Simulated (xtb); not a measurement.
# C3H7OSi (SMILES [H]/[C]=C/CO[SiH3]) at GFN2-xTB

Wanted: a structure relaxation of C3H7OSi. 

The results are computed with xtb 6.7.1.

1 further run of the same task is left out (set aside as unsound or not needed).

## (1) The system as given

The species is C3H7OSi (12 atoms), meant as a doublet with charge 0. As SMILES, `[H]/[C]=C/CO[SiH3]`. All atoms were displaced at random from a relaxed shape. The run starts from this shape.

Bond lengths: C1–C2 1.399 Å, C2–C3 1.370 Å, C3–O4 1.426 Å, O4–Si5 1.739 Å, C1–H6 1.028 Å, C2–H7 1.034 Å, C3–H8 1.085 Å, C3–H9 1.080 Å, Si5–H10 1.377 Å, Si5–H11 1.472 Å, Si5–H12 1.323 Å. Some angles: C1–C2–C3 122.6°, C2–C3–O4 111.0°, C3–O4–Si5 133.7°, C1–C2–H7 119.2°, C3–C2–H7 116.4°, C2–C1–H6 134.1°, C2–C3–H8 119.8°, C2–C3–H9 113.5°, O4–C3–H8 104.9°, O4–C3–H9 108.1°.

## (2) A structure relaxation at GFN2-xTB

xtb.inp reads:

```
$opt
   engine=lbfgs
$end
```

input.xyz reads:

```xyz
12
start
C     -2.13507    -1.17814     1.34846
C     -1.27025    -0.10262     1.11671
C     -0.00331    -0.26819     0.62278
O      0.19417     0.51778    -0.55017
Si     1.53681     0.74872    -1.63094
H     -3.06183    -1.27058     1.78388
H     -1.65647     0.85595     1.07858
H      0.34654    -1.26044     0.35622
H      0.77164    -0.01494     1.33111
H      1.70373    -0.52043    -2.13912
H      2.70576     1.02450    -0.78071
H      0.91722     1.60240    -2.43025
```

The run is started by

```bash
$ xtb input.xyz -o tight --uhf 1 --input xtb.inp > input.out
```

Log:

```text
* xtb version 6.7.1
[...]
          :  # basis functions                  33          :
[...]
          :  # electrons                        29          :
[...]
          :  Hamiltonian                  GFN2-xTB          :
[...]
          :  net charge                          0          :
          :  unpaired electrons                  1          :
[...]
   *** convergence criteria satisfied after 13 iterations ***
[...]
   *** GEOMETRY OPTIMIZATION CONVERGED AFTER 10 CYCLES ***
[...]
   *** convergence criteria satisfied after 3 iterations ***
[...]
         ::                     SUMMARY                     ::
         :::::::::::::::::::::::::::::::::::::::::::::::::::::
         :: total energy             -15.700509970324 Eh    ::
         :: gradient norm              0.000335068199 Eh/a0 ::
         :: HOMO-LUMO gap              3.374678634732 eV    ::
         ::.................................................::
         :: SCC energy               -15.898114606885 Eh    ::
         :: -> isotropic ES            0.031844240372 Eh    ::
         :: -> anisotropic ES          0.003610299488 Eh    ::
         :: -> anisotropic XC          0.006054545700 Eh    ::
         :: -> dispersion             -0.006616800396 Eh    ::
         :: repulsion energy           0.197604636562 Eh    ::
         :: add. restraining           0.000000000000 Eh    ::
         :: total charge              -0.000000000000 e     ::
         :::::::::::::::::::::::::::::::::::::::::::::::::::::
[...]
        15        1.0000           -0.3281658              -8.9298 (HOMO)
        16                         -0.2041486              -5.5552 (LUMO)
[...]
     #   Z          covCN         q      C6AA      α(0)
     1   6 C        1.913    -0.111    34.201     9.445
     2   6 C        2.882    -0.029    28.721     8.786
     3   6 C        3.735     0.097    19.066     6.231
     4   8 O        1.622    -0.370    20.298     6.081
     5  14 Si       3.582     0.498    98.427    19.072
     6   1 H        0.927     0.069     2.099     2.266
     7   1 H        0.924     0.075     2.036     2.232
     8   1 H        0.924     0.031     2.579     2.511
     9   1 H        0.923     0.029     2.596     2.520
    10   1 H        0.918    -0.099     5.531     3.678
    11   1 H        0.917    -0.099     5.539     3.681
    12   1 H        0.921    -0.089     5.193     3.564
[...]
molecular dipole:
                 x           y           z       tot (Debye)
 q only:        0.192      -0.047       0.134
   full:        0.073      -0.022       0.338       0.880
molecular quadrupole (traceless):
[...]
          | TOTAL ENERGY              -15.700509970324 Eh   |
          | GRADIENT NORM               0.000335068199 Eh/α |
          | HOMO-LUMO GAP               3.374678634732 eV   |
           -------------------------------------------------
[...]
```

Standard error:

```text
normal termination of xtb
```

Run time: 0.23 s. Hardware: 1 thread of Intel Xeon at 2.50GHz (Skylake/Cascade Lake), shared host.

Steps, from the record of the run:

| step | energy from the first frame kept (eV) |
| --- | --- |
| 0 | 0.0000 |
| 1 | -1.1376 |
| 2 | -1.3877 |
| 3 | -1.4090 |
| 4 | -1.4140 |
| 5 | -1.4165 |
| 6 | -1.4171 |
| 7 | -1.4174 |
| 8 | -1.4175 |
| 9 | -1.4175 |
| 10 | -1.4175 |
| 11 | -1.4175 |

After the run. Bond lengths: C1–C2 1.290 Å, C2–C3 1.510 Å, C3–O4 1.397 Å, O4–Si5 1.618 Å, C1–H6 1.063 Å, C2–H7 1.097 Å, C3–H8 1.095 Å, C3–H9 1.100 Å, Si5–H10 1.466 Å, Si5–H11 1.467 Å, Si5–H12 1.453 Å. Some angles: C1–C2–C3 125.3°, C2–C3–O4 109.5°, C3–O4–Si5 129.6°, C1–C2–H7 123.2°, C3–C2–H7 111.5°, C2–C1–H6 139.9°, C2–C3–H8 110.1°, C2–C3–H9 109.0°, O4–C3–H8 110.6°, O4–C3–H9 109.4°.

## (3) Outcome

Level: GFN2-xTB.

| quantity | value |
| --- | --- |
| total energy at the end | -15.70051 Eh |
| dipole moment | 0.88 D |
| HOMO energy (partly filled) | -8.93 eV |
| LUMO energy | -5.56 eV |
| dispersion energy | -17.37 kJ/mol |
| mean polarisability (D4 model) | 70.1 bohr³ |

**Reading.** At the final geometry: Bond lengths: C1–C2 1.290 Å, C2–C3 1.510 Å, C3–O4 1.397 Å, O4–Si5 1.618 Å, C1–H6 1.063 Å, C2–H7 1.097 Å, C3–H8 1.095 Å, C3–H9 1.100 Å, Si5–H10 1.466 Å, Si5–H11 1.467 Å, Si5–H12 1.453 Å. Some angles: C1–C2–C3 125.3°, C2–C3–O4 109.5°, C3–O4–Si5 129.6°, C1–C2–H7 123.2°, C3–C2–H7 111.5°, C2–C1–H6 139.9°, C2–C3–H8 110.1°, C2–C3–H9 109.0°, O4–C3–H8 110.6°, O4–C3–H9 109.4°. Mulliken charges run from -0.37 on O4 to +0.50 on Si5.
